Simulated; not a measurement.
# BIr6: a trial structure relaxed, part 2 of 4

Aim: relax a trial structure of BIr6 and see where it ends.

DFT PBE, scalar-relativistic, plane waves, PAW. Earlier steps stand in the parts before.

**3. Coarse relaxation**

input.yaml

```yaml
crystal:
  lattice:
    - [4.46548435, 0.0, 0.0]
    - [0.0, 4.46548435, 0.0]
    - [0.0, 0.0, 4.46548435]
  atoms:
    - { symbol: B, position: [0.0, 0.0, 0.0] }
    - { symbol: Ir, position: [0.2043, 0.5, 0.5] }
    - { symbol: Ir, position: [0.5, 0.2043, 0.5] }
    - { symbol: Ir, position: [0.7957, 0.5, 0.5] }
    - { symbol: Ir, position: [0.5, 0.7957, 0.5] }
    - { symbol: Ir, position: [0.5, 0.5, 0.2043] }
    - { symbol: Ir, position: [0.5, 0.5, 0.7957] }
basis:
  ecutwfc: 420
kpoints:
  mp_grid: { grid: [4, 4, 4] }
hamiltonian:
  xc: pbe
scf:
  occupations: { method: gaussian, width: 0.1 }
  lower_state_search: "off"
output:
  forces: true
  stress: true
  eigenvalues: true
relax:
  adjacent_minimum: "off"
  f_tol: 0.04
  max_steps: 70
  cell: { stress_tol: 0.4 }
```

Command:

```sh
dft run input.yaml --threads 1 --pin off --max-ram 2048MiB --backend cpu --events-out ev --progress --plain --runs-dir out
```

What it wrote:

```text
Warning: RAYON_NUM_THREADS=1 ignored (pool sized by the plan → 1); use --threads N
Engine: dft, x86_64-unknown-linux-gnu
Pseudopotentials: kind: paw
Pseudopotential: B, paw, valence charge 3, recommended cutoff 420 eV (normal), B.paw
Pseudopotential: Ir, paw, valence charge 17, recommended cutoff 420 eV (normal), Ir.paw
Functional definition: PBE
  parameter kappa = 0.804
  parameter beta = 0.06672455060314922
  exchange = pbe_x(kappa = kappa, mu = beta*pi^2/3)
  correlation = pbe_c(beta = beta)
Crystal: 7 atoms, lattice volume = 89.044 Å³
Basis set: ecut = 420 eV, 1743 PW (Γ), exchange–correlation on 60×60×60 points (8 copies of the dense FFT grid, shifted against one another)
Bands: 63, of which v1, the nominal top of the filled ones, is band 53 counted from 1 (52 counted from 0)
Symmetry: 48 space group operations
Space group: Pm-3m (ITA 221), of the structure as read, at distance tolerance 4.5e-5 Å
k-points: 10 of 64
Non-local potential: B, projectors of the file, l = 0: 2, l = 1: 2, l = 2: 1
Non-local potential: Ir, projectors of the file, l = 0: 3, l = 1: 2, l = 2: 2, l = 3: 1
PAW form: soft (Blöchl's): semilocal exchange-correlation on the pseudo side does not see the compensation charge
PAW one-centre angular grid: B, 110 points (default); XC on 64 Gauss nodes
PAW one-centre angular grid: Ir, 590 points (default); XC on 64 Gauss nodes
Initial density: superposition of atomic densities (neutral atoms: chi_scale 0, normalization atom), corrected by the library's trained network
Initial wavefunctions: pseudopotential atomic-orbital guess
Functional: x = pbe(κ = 0.804, μ = 0.2195149727645171), c = pbe(β = 0.06672455060314922)
SCF iter   1: F=—  HF=-71634.595746 eV  |F-HF|=—  |Δ(HF+E_count)|=         —  Δρ=5.82e-2  dr2=1.18e0  ethr=1.77e-3  ⟨swp⟩=6.3  Hψ=2860  notcnv=0  defer=2
preconditioner: auto → LDOS  [metal: Δε(μ)=0.005 eV  Ē_g=11.755 eV  σ=0.100 eV  W_gap=0.03  n_scr=26 (ndim 8)  ℏωp=29.7 eV  f_vac=0.045  D(μ)=4.45/eV (n_scr^D=32)  β→1.0]
SCF iter   2: F=—  HF=-71635.087369 eV  |F-HF|=—  |Δ(HF+E_count)|=   4.92e-1  Δρ=1.20e-2  dr2=1.25e-1  ethr=1.12e-3  ⟨swp⟩=2.8  Hψ=1290  notcnv=0  defer=27
SCF iter   3: F=—  HF=-71635.077729 eV  |F-HF|=—  |Δ(HF+E_count)|=   9.64e-3  Δρ=6.11e-3  dr2=4.35e-2  ethr=1.19e-4  ⟨swp⟩=2.0  Hψ=1120  notcnv=0  defer=27
SCF iter   4: F=—  HF=-71635.072315 eV  |F-HF|=—  |Δ(HF+E_count)|=   5.41e-3  Δρ=1.79e-3  dr2=2.95e-3  ethr=4.14e-5  ⟨swp⟩=2.0  Hψ=916  notcnv=0  defer=27
SCF iter   5: F=—  HF=-71635.072474 eV  |F-HF|=—  |Δ(HF+E_count)|=   1.59e-4  Δρ=5.75e-4  dr2=3.45e-4  ethr=2.81e-6  ⟨swp⟩=2.9  Hψ=1121  notcnv=0  defer=27
SCF iter   6: F=—  HF=-71635.072427 eV  |F-HF|=—  |Δ(HF+E_count)|=   4.72e-5  Δρ=6.88e-5  dr2=5.77e-6  ethr=3.29e-7  ⟨swp⟩=2.0  Hψ=915  notcnv=0  defer=27
SCF iter   7: F=—  HF=-71635.072162 eV  |F-HF|=—  |Δ(HF+E_count)|=   2.65e-4  Δρ=1.38e-5  dr2=1.38e-7  ethr=5.50e-9  ⟨swp⟩=2.0  Hψ=927  notcnv=0  defer=27
SCF iter   8: F=-71635.072162 eV  HF=-71635.072162 eV  |F-HF|=6.08e-9  |Δ(HF+E_count)|=   3.68e-8  Δρ=3.26e-6  dr2=9.99e-9  ethr=9.52e-11  ⟨swp⟩=10.9  Hψ=2566  notcnv=0
SCF 1 converged in 8 iterations: F = -71635.072162 eV  dr2 = 9.99e-9
relax step   1: F+E_penalty+E_count = -71635.07216206 eV  Δ(F+E_penalty+E_count) = +0.000e0 eV  max|allowed force component| = 6.356e1 eV/Å  Δτ_max = 0.0000 Å  P = +662.688 GPa  Ω = 89.044 Å³  (8 SCF iters, dr2 threshold 1.00e-7 eV, accepted)
Crystal: 7 atoms, lattice volume = 102.703 Å³
Basis set: ecut = 420 eV, 2007 PW (Γ), exchange–correlation on 60×60×60 points (8 copies of the dense FFT grid, shifted against one another)
Initial density: handed on by an earlier stage of this run
Initial wavefunctions: those handed on with the density
SCF iter   1: F=—  HF=-71686.933100 eV  |F-HF|=—  |Δ(HF+E_count)|=         —  Δρ=6.12e-2  dr2=7.48e0  ethr=3.10e-3  ⟨swp⟩=5.9  Hψ=2247  notcnv=0
preconditioner: auto → LDOS  [metal: Δε(μ)=0.109 eV  Ē_g=9.785 eV  σ=0.100 eV  W_gap=0.44  n_scr=32 (ndim 8)  ℏωp=27.7 eV  f_vac=0.015  D(μ)=5.23/eV (n_scr^D=56)  β→1.0]
SCF iter   2: F=—  HF=-71686.484318 eV  |F-HF|=—  |Δ(HF+E_count)|=   4.49e-1  Δρ=5.18e-2  dr2=3.64e0  ethr=3.10e-3  ⟨swp⟩=3.3  Hψ=1402  notcnv=0  defer=27
SCF iter   3: F=—  HF=-71685.436038 eV  |F-HF|=—  |Δ(HF+E_count)|=    1.05e0  Δρ=6.33e-3  dr2=6.53e-2  ethr=3.10e-3  ⟨swp⟩=2.6  Hψ=1126  notcnv=0  defer=24
SCF iter   4: F=—  HF=-71685.424788 eV  |F-HF|=—  |Δ(HF+E_count)|=   1.13e-2  Δρ=1.23e-3  dr2=1.49e-3  ethr=6.22e-5  ⟨swp⟩=2.0  Hψ=935  notcnv=0  defer=24
SCF iter   5: F=—  HF=-71685.424856 eV  |F-HF|=—  |Δ(HF+E_count)|=   6.81e-5  Δρ=3.00e-4  dr2=6.15e-5  ethr=1.42e-6  ⟨swp⟩=2.0  Hψ=873  notcnv=0  defer=24
SCF iter   6: F=—  HF=-71685.424874 eV  |F-HF|=—  |Δ(HF+E_count)|=   1.79e-5  Δρ=8.06e-5  dr2=6.03e-6  ethr=5.85e-8  ⟨swp⟩=2.0  Hψ=874  notcnv=0  defer=24
SCF iter   7: F=-71685.424875 eV  HF=-71685.424875 eV  |F-HF|=7.44e-9  |Δ(HF+E_count)|=   9.05e-7  Δρ=9.63e-6  dr2=1.12e-7  ethr=6.67e-10  ⟨swp⟩=11.6  Hψ=2698  notcnv=0
SCF 2 converged in 7 iterations: F = -71685.424875 eV  dr2 = 1.12e-7
relax step   2: F+E_penalty+E_count = -71685.42487463 eV  Δ(F+E_penalty+E_count) = -5.035e1 eV  max|allowed force component| = 2.830e1 eV/Å  Δτ_max = 0.1068 Å  P = +372.068 GPa  Ω = 102.703 Å³  energy of the carried Pulay correction = -2.733e-2 eV  (7 SCF iters, dr2 threshold 7.00e-7 eV, accepted)
Crystal: 7 atoms, lattice volume = 117.759 Å³
Basis set: ecut = 420 eV, 2325 PW (Γ), exchange–correlation on 60×60×60 points (8 copies of the dense FFT grid, shifted against one another)
iter 1 solved again at ethr=5.44e-4 eV; its pass at ethr=3.10e-3 eV (dr2=5.71e-1 eV) is discarded
SCF iter   1: F=—  HF=-71715.716483 eV  |F-HF|=—  |Δ(HF+E_count)|=         —  Δρ=2.33e-2  dr2=5.59e-1  ethr=5.44e-4  ⟨swp⟩=1.0  Hψ=2714  notcnv=0
preconditioner: auto → LDOS  [insulator: Δε(μ)=0.182 eV  Ē_g=8.495 eV  σ=0.100 eV  W_gap=0.69  n_scr=32 (ndim 8)  ℏωp=25.8 eV  f_vac=0.037  D(μ)=5.26/eV (n_scr^D=32)  ε∞_Penn≈10.2  β→1.0]
SCF iter   2: F=—  HF=-71715.606612 eV  |F-HF|=—  |Δ(HF+E_count)|=   1.10e-1  Δρ=1.12e-2  dr2=1.28e-1  ethr=5.32e-4  ⟨swp⟩=2.0  Hψ=1200  notcnv=0
SCF iter   3: F=—  HF=-71715.579166 eV  |F-HF|=—  |Δ(HF+E_count)|=   2.74e-2  Δρ=2.57e-3  dr2=6.12e-3  ethr=1.22e-4  ⟨swp⟩=2.1  Hψ=1151  notcnv=0  defer=16
SCF iter   4: F=—  HF=-71715.578830 eV  |F-HF|=—  |Δ(HF+E_count)|=   3.36e-4  Δρ=5.40e-4  dr2=4.27e-4  ethr=5.83e-6  ⟨swp⟩=2.0  Hψ=977  notcnv=0  defer=16
SCF iter   5: F=—  HF=-71715.579154 eV  |F-HF|=—  |Δ(HF+E_count)|=   3.24e-4  Δρ=1.03e-4  dr2=7.62e-6  ethr=4.07e-7  ⟨swp⟩=2.0  Hψ=857  notcnv=0  defer=16
SCF iter   6: F=-71715.579160 eV  HF=-71715.579160 eV  |F-HF|=2.14e-7  |Δ(HF+E_count)|=   6.70e-6  Δρ=1.79e-5  dr2=3.83e-7  ethr=6.67e-10  ⟨swp⟩=11.6  Hψ=2740  notcnv=0
the search or the solves at the SCF's close seem to have found levels that the self-consistency loop had missed (the run counts 2). By its estimate they hold under 1e-12 electrons; where the run keeps them, the occupations were computed again with them
SCF 3 converged in 6 iterations: F = -71715.579160 eV  dr2 = 3.83e-7
relax step   3: F+E_penalty+E_count = -71715.57916018 eV  Δ(F+E_penalty+E_count) = -3.015e1 eV  max|allowed force component| = 4.078e0 eV/Å  Δτ_max = 0.0358 Å  P = +216.519 GPa  Ω = 117.759 Å³  energy of the carried Pulay correction = -5.332e-2 eV  (6 SCF iters, dr2 threshold 7.00e-7 eV, accepted)
[... from here on, the SCF cycles and remarks between the steps are left out ...]
relax step   4: F+E_penalty+E_count = -71732.75466135 eV  Δ(F+E_penalty+E_count) = -1.718e1 eV  max|allowed force component| = 3.927e0 eV/Å  Δτ_max = 0.0027 Å  P = +117.810 GPa  Ω = 134.595 Å³  energy of the carried Pulay correction = -7.832e-2 eV  (7 SCF iters, dr2 threshold 7.00e-7 eV, accepted)
relax step   5: F+E_penalty+E_count = -71742.30097835 eV  Δ(F+E_penalty+E_count) = -9.546e0 eV  max|allowed force component| = 2.139e0 eV/Å  Δτ_max = 0.0090 Å  P = +50.273 GPa  Ω = 152.965 Å³  energy of the carried Pulay correction = -1.018e-1 eV  (7 SCF iters, dr2 threshold 7.00e-7 eV, accepted)
relax step   6: F+E_penalty+E_count = -71745.24392857 eV  Δ(F+E_penalty+E_count) = -2.943e0 eV  max|allowed force component| = 9.408e-1 eV/Å  Δτ_max = 0.0088 Å  P = +4.621 GPa  Ω = 170.311 Å³  energy of the carried Pulay correction = -1.210e-1 eV  (7 SCF iters, dr2 threshold 7.00e-7 eV, accepted)
relax step   7: F+E_penalty+E_count = -71745.28375744 eV  Δ(F+E_penalty+E_count) = -3.983e-2 eV  max|allowed force component| = 6.335e-1 eV/Å  Δτ_max = 0.0022 Å  P = -0.265 GPa  Ω = 172.453 Å³  energy of the carried Pulay correction = -1.232e-1 eV  (5 SCF iters, dr2 threshold 7.00e-7 eV, accepted)
relax step   8: F+E_penalty+E_count = -71745.29239684 eV  Δ(F+E_penalty+E_count) = -8.639e-3 eV  max|allowed force component| = 5.888e-2 eV/Å  Δτ_max = 0.0040 Å  P = +0.072 GPa  Ω = 172.410 Å³  energy of the carried Pulay correction = -1.232e-1 eV  (5 SCF iters, dr2 threshold 7.00e-7 eV, accepted)
relax step   9: F+E_penalty+E_count = -71745.29245281 eV  Δ(F+E_penalty+E_count) = -5.596e-5 eV  max|allowed force component| = 1.253e-4 eV/Å  Δτ_max = 0.0003 Å  P = -0.002 GPa  Ω = 172.433 Å³  energy of the carried Pulay correction = -1.232e-1 eV  (4 SCF iters, dr2 threshold 2.17e-7 eV, accepted)
relax step  10: F+E_penalty+E_count = -71749.66080510 eV  Δ(F+E_penalty+E_count) = -4.368e0 eV  max|allowed force component| = 1.019e-1 eV/Å  Δτ_max = 0.0000 Å  P = +31.036 GPa  Ω = 172.433 Å³  stress off target by 3.10e1 GPa  SCF on the basis re-selected at this cell (its energy is not comparable with the rows above)  (8 SCF iters)
relax step  11: F+E_penalty+E_count = -71751.73435510 eV  Δ(F+E_penalty+E_count) = -2.074e0 eV  max|allowed force component| = 9.575e-2 eV/Å  Δτ_max = 0.0058 Å  P = +14.650 GPa  Ω = 187.370 Å³  energy of the carried Pulay correction = -7.335e-3 eV  (6 SCF iters, dr2 threshold 7.00e-7 eV, accepted)
relax step  12: F+E_penalty+E_count = -71752.62647468 eV  Δ(F+E_penalty+E_count) = -8.921e-1 eV  max|allowed force component| = 1.696e-1 eV/Å  Δτ_max = 0.0138 Å  P = -0.264 GPa  Ω = 210.170 Å³  energy of the carried Pulay correction = -2.332e-2 eV  (7 SCF iters, dr2 threshold 7.00e-7 eV, accepted)
relax step  13: F+E_penalty+E_count = -71752.62933231 eV  Δ(F+E_penalty+E_count) = -2.858e-3 eV  max|allowed force component| = 2.317e-2 eV/Å  Δτ_max = 0.0022 Å  P = +0.083 GPa  Ω = 209.230 Å³  energy of the carried Pulay correction = -2.272e-2 eV  (4 SCF iters, dr2 threshold 7.00e-7 eV, accepted)
iter 1 solved again at ethr=6.17e-7 eV; its pass at ethr=3.10e-3 eV (dr2=6.48e-4 eV) is discarded
SCF iter   1: F=—  HF=-71752.622284 eV  |F-HF|=—  |Δ(HF+E_count)|=         —  Δρ=8.44e-4  dr2=7.99e-5  ethr=6.17e-7  ⟨swp⟩=3.0  Hψ=3744  notcnv=0
preconditioner: auto → LDOS  [insulator: Δε(μ)=0.101 eV  Ē_g=4.343 eV  σ=0.100 eV  W_gap=0.52  n_scr=56 (ndim 8)  ℏωp=19.4 eV  f_vac=0.251  D(μ)=7.28/eV (n_scr^D=56)  ε∞_Penn≈20.9  β→1.0]
SCF iter   2: F=—  HF=-71752.645328 eV  |F-HF|=—  |Δ(HF+E_count)|=   2.30e-2  Δρ=1.33e-4  dr2=1.10e-4  ethr=7.61e-8  ⟨swp⟩=2.4  Hψ=938  notcnv=0
SCF iter   3: F=—  HF=-71752.645309 eV  |F-HF|=—  |Δ(HF+E_count)|=   1.91e-5  Δρ=1.97e-5  dr2=3.06e-6  ethr=7.61e-8  ⟨swp⟩=2.1  Hψ=751  notcnv=0
SCF iter   4: F=—  HF=-71752.645311 eV  |F-HF|=—  |Δ(HF+E_count)|=   2.40e-6  Δρ=9.23e-6  dr2=2.64e-7  ethr=2.91e-9  ⟨swp⟩=2.0  Hψ=854  notcnv=0
SCF iter   5: F=—  HF=-71752.645311 eV  |F-HF|=—  |Δ(HF+E_count)|=   5.56e-8  Δρ=2.71e-6  dr2=2.63e-8  ethr=2.52e-10  ⟨swp⟩=2.0  Hψ=921  notcnv=0
SCF iter   6: F=—  HF=-71752.645311 eV  |F-HF|=—  |Δ(HF+E_count)|=   9.84e-9  Δρ=1.31e-6  dr2=8.34e-9  ethr=4.27e-12  ⟨swp⟩=5.0  Hψ=2244  notcnv=0
SCF iter   7: F=-71752.645311 eV  HF=-71752.645311 eV  |F-HF|=8.73e-11  |Δ(HF+E_count)|=   1.79e-9  Δρ=2.87e-7  dr2=2.11e-10  ethr=4.27e-12  ⟨swp⟩=4.0  Hψ=2009  notcnv=0
SCF 14 converged in 7 iterations: F = -71752.645311 eV  dr2 = 2.11e-10
relax step  14: F+E_penalty+E_count = -71752.64531101 eV  Δ(F+E_penalty+E_count) = -1.598e-2 eV  max|allowed force component| = 2.217e-2 eV/Å  Δτ_max = 0.0000 Å  P = +0.176 GPa  Ω = 209.230 Å³  stress off target by 1.76e-1 GPa  SCF on the basis re-selected at this cell (its energy is not comparable with the rows above)  (7 SCF iters)
basis re-selected at this cell: Δ(F+E_penalty+E_count) = -1.598e-2 eV, ΔP = +0.094 GPa vs the last step (what re-selecting the basis moved, of the pressure what is left beyond the Pulay correction that the steps carried, after the strain that the cell walked since its last selection, with what the two solves' SCF thresholds leave and, on support functions, any second-order correction that the steps lacked; it is no measure of the basis error at this ecutwfc). This SCF's stress stands 1.76e-1 GPa from its target on what of the cell is left free (relax.cell.stress_tol is 4.00e-1 GPa) and its largest allowed force component is 2.22e-2 eV/Å (relax.f_tol is 4.00e-2 eV/Å): within both
SCF converged after 7 iterations
Free energy (F): -71752.645311 eV
Harris-Foulkes:  -71752.645311 eV  (|F-HF|=8.73e-11)
Internal energy: -71752.608903 eV  (E = F + TS)
E sigma→0 (E₀):  -71752.627107 eV
Entropy (-TS):   -0.036408 eV (-5.201 meV/atom)
Fermi energy:    8.050533 eV
--- Per-component energies (eV) ---
  E_band       = -2218.180885
  E_kinetic    = 3748.736873
  E_local      = -19665.620744  (includes V_loc(G=0)·N_el)
  E_nonlocal   = 465.924796
  E_hartree    = 8220.530280
  E_xc         = -1619.093972
  E_vxc        = -1809.964688  (∫ρ·V_xc dr)
  E_paw        = -55421.623910  (= ΣΔE_a)
  E_vpaw       = -1398.319733  (= ΣTr[D̂ρ^β])
  E_aug_tail   = 0.000403  (compensation charges beyond the density's cutoff)
  E_ewald      = -7481.462630
  E_smearing   = -0.036408  (= −TS)
  E_closure    = 0.000000  (closes the sum)
  Σ components = -71752.645311   (vs F -71752.645311, Δ=0.00e0)
--- Forces (eV/Å), atoms counted from 1 ---
  atom   1  B     -0.00000000     0.00000000     0.00000000
  atom   2  Ir    -0.02216566    -0.00000000     0.00000000
  atom   3  Ir    -0.00000000    -0.02216566    -0.00000000
  atom   4  Ir     0.02216566     0.00000000    -0.00000000
  atom   5  Ir     0.00000000     0.02216566     0.00000000
  atom   6  Ir    -0.00000000    -0.00000000    -0.02216566
  atom   7  Ir     0.00000000     0.00000000     0.02216566
  max |Σ_I F_I| component: 2.78e-17 eV/Å
--- Stress (GPa, compression-positive) ---
        0.176397      -0.000000      -0.000000
       -0.000000       0.176397      -0.000000
       -0.000000      -0.000000       0.176397
  P = ⅓ Tr σ = 0.1764 GPa (1.764 kbar)
--- Band table (eV; the first three rows and the last of 10) ---
  k-point 0: bands = ["-84.2901", "-84.2064", "-84.2064", "-84.1632", "-84.1632", "-84.1632", "-42.3552", "-41.6828", "-41.6828", "-41.3123", "-41.3123", "-41.3123", "-41.0778", "-41.0778", "-41.0778", "-40.8984", "-40.8984", "-40.8984", "-40.7685", "-40.7685", "-40.7685", "-40.6235", "-40.6235", "-40.6235", "-1.2425", "2.0292", "2.4371", "2.4371", "2.4371", "3.3166", "3.7695", "3.7695", "3.7695", "4.0111", "4.0111", "4.3365", "4.4137", "4.4137", "4.4840", "4.4840", "4.4840", "6.3619", "6.3619", "6.3619", "6.6285", "6.6285", "6.6285", "6.7545", "6.7545", "6.7545", "8.0055", "8.0055", "8.2816", "8.2816", "8.2816", "8.5507", "9.2387", "9.2387", "10.0455", "10.0455", "10.0455", "10.1760", "10.1760"]
  k-point 1: bands = ["-84.2843", "-84.2202", "-84.2064", "-84.1632", "-84.1632", "-84.1551", "-42.3050", "-41.8276", "-41.6828", "-41.3055", "-41.3055", "-41.1705", "-41.1032", "-41.1032", "-41.0778", "-40.8984", "-40.8776", "-40.8776", "-40.8160", "-40.7541", "-40.7541", "-40.6400", "-40.6400", "-40.6235", "-0.9875", "1.9725", "2.1394", "2.5500", "2.5500", "3.2669", "3.3726", "3.3726", "3.8049", "4.1155", "4.1437", "4.2450", "4.3979", "4.4011", "4.4967", "4.8977", "4.8977", "6.0968", "6.1603", "6.1603", "6.4684", "6.5183", "6.5183", "6.8436", "7.1854", "7.1854", "7.8406", "8.0050", "8.2266", "8.3099", "8.3099", "8.4617", "8.6840", "9.0750", "9.0750", "9.3048", "9.9686", "10.1761", "11.0293"]
  k-point 2: bands = ["-84.2762", "-84.2342", "-84.2064", "-84.1632", "-84.1632", "-84.1494", "-42.2266", "-41.9677", "-41.6828", "-41.2977", "-41.2977", "-41.1261", "-41.1261", "-41.0778", "-41.0086", "-40.9167", "-40.8984", "-40.8624", "-40.8624", "-40.7289", "-40.7289", "-40.6654", "-40.6654", "-40.6235", "-0.6461", "1.4587", "2.2674", "2.8506", "2.8506", "2.9057", "2.9057", "3.1880", "3.8572", "4.1415", "4.2389", "4.2753", "4.3583", "4.3661", "4.5299", "5.2591", "5.2591", "5.8993", "5.9134", "5.9134", "6.1853", "6.5413", "6.5413", "7.1816", "7.5481", "7.6648", "7.6648", "7.7383", "8.0045", "8.2082", "8.2082", "8.3557", "8.4894", "8.4894", "8.7844", "9.3839", "10.1761", "10.3906", "11.5461"]
  k-point 9: bands = ["-84.2342", "-84.2342", "-84.2342", "-84.2197", "-84.1351", "-84.1351", "-41.9630", "-41.9630", "-41.9630", "-41.5836", "-41.1655", "-41.1655", "-41.1655", "-40.8641", "-40.8641", "-40.8317", "-40.8317", "-40.8317", "-40.8077", "-40.8077", "-40.8077", "-40.7161", "-40.7161", "-40.7161", "1.4238", "1.9762", "1.9762", "1.9762", "2.2851", "2.3528", "2.3528", "2.3528", "3.9297", "4.0511", "4.6536", "4.6536", "4.6536", "4.8060", "4.8060", "5.1533", "5.1533", "5.1533", "6.1473", "6.1473", "6.1473", "6.3576", "6.3576", "6.3576", "7.2895", "7.2895", "7.6401", "7.6401", "7.6401", "8.1102", "8.1102", "8.1102", "9.0458", "9.0458", "9.0458", "9.2861", "9.3950", "9.3950", "10.9711"]
--- Relaxed structure (12 steps of the walk, 12 accepted, 2 SCFs on fresh bases) ---
  F+E_penalty+E_count = -71752.64531101 eV   max|allowed force component| = 2.217e-2 eV/Å   (the final SCF, on the basis selected at the relaxed cell)
  cell:  # Å, volume = 209.2300 Å³
    - [5.936648075541211, 1.0557005051928883e-32, 1.104199834782015e-32]
    - [2.59649461512831e-33, 5.936648075541211, 0.0]
    - [8.859277744181282e-33, 0.0, 5.936648075541211]
  atoms:
    - { symbol: B, position: [-5.8271063338632655e-19, -1.3874062699674021e-19, -2.219850031947895e-19] }
    - { symbol: Ir, position: [0.1982182572153794, 0.5, 0.5] }
    - { symbol: Ir, position: [0.5, 0.1982182572153794, 0.5] }
    - { symbol: Ir, position: [0.8017817427846203, 0.5, 0.5] }
    - { symbol: Ir, position: [0.5, 0.8017817427846203, 0.5] }
    - { symbol: Ir, position: [0.5, 0.5, 0.1982182572153794] }
    - { symbol: Ir, position: [0.5, 0.5, 0.8017817427846203] }
```

Wall time 78 s (1 thread of Intel Xeon Platinum 8488C (Sapphire Rapids), shared host); peak memory 0.5 GiB.

Relaxation path:

| step | E - E(step 1) (eV/cell) | largest force component (eV/Å) | pressure (GPa) | volume (Å³) |
| --- | --- | --- | --- | --- |
| 1 | 0.0000 | 63.5627 | 662.69 | 89.04 |
| 2 | -50.3527 | 28.2959 | 372.07 | 102.70 |
| 3 | -80.5070 | 4.0782 | 216.52 | 117.76 |
| 4 | -97.6825 | 3.9269 | 117.81 | 134.60 |
| 5 | -107.2288 | 2.1386 | 50.27 | 152.96 |
| 6 | -110.1718 | 0.9408 | 4.62 | 170.31 |
| 7 | -110.2116 | 0.6335 | -0.26 | 172.45 |
| 8 | -110.2202 | 0.0589 | 0.07 | 172.41 |
| 9 | -110.2203 | 0.0001 | 0.00 | 172.43 |
| 10 | -114.5886 | 0.1019 | 31.04 | 172.43 |
| 11 | -116.6622 | 0.0957 | 14.65 | 187.37 |
| 12 | -117.5543 | 0.1696 | -0.26 | 210.17 |
| 13 | -117.5572 | 0.0232 | 0.08 | 209.23 |
| 14 | -117.5731 | 0.0222 | 0.18 | 209.23 |

Step 1 is the start. Steps 10, 14 each repeat the geometry before them on a plane-wave basis chosen anew, so the energy can jump there without any move.

|  | before | after | change |
| --- | --- | --- | --- |
| a (Å) | 4.465 | 5.937 | +32.9 % |
| b (Å) | 4.465 | 5.937 | +32.9 % |
| c (Å) | 4.465 | 5.937 | +32.9 % |
| volume (Å³/atom) | 12.72 | 29.89 | +135.0 % |
| shortest distance (Å) | 1.825 | 2.354 | +29.0 % |
| space group (0.01 Å) | Pm-3m | Pm-3m | same |

The run keeps the 48 symmetry operations of the start, so it could not have lowered the symmetry.

(Continued in part 3 of 4.)
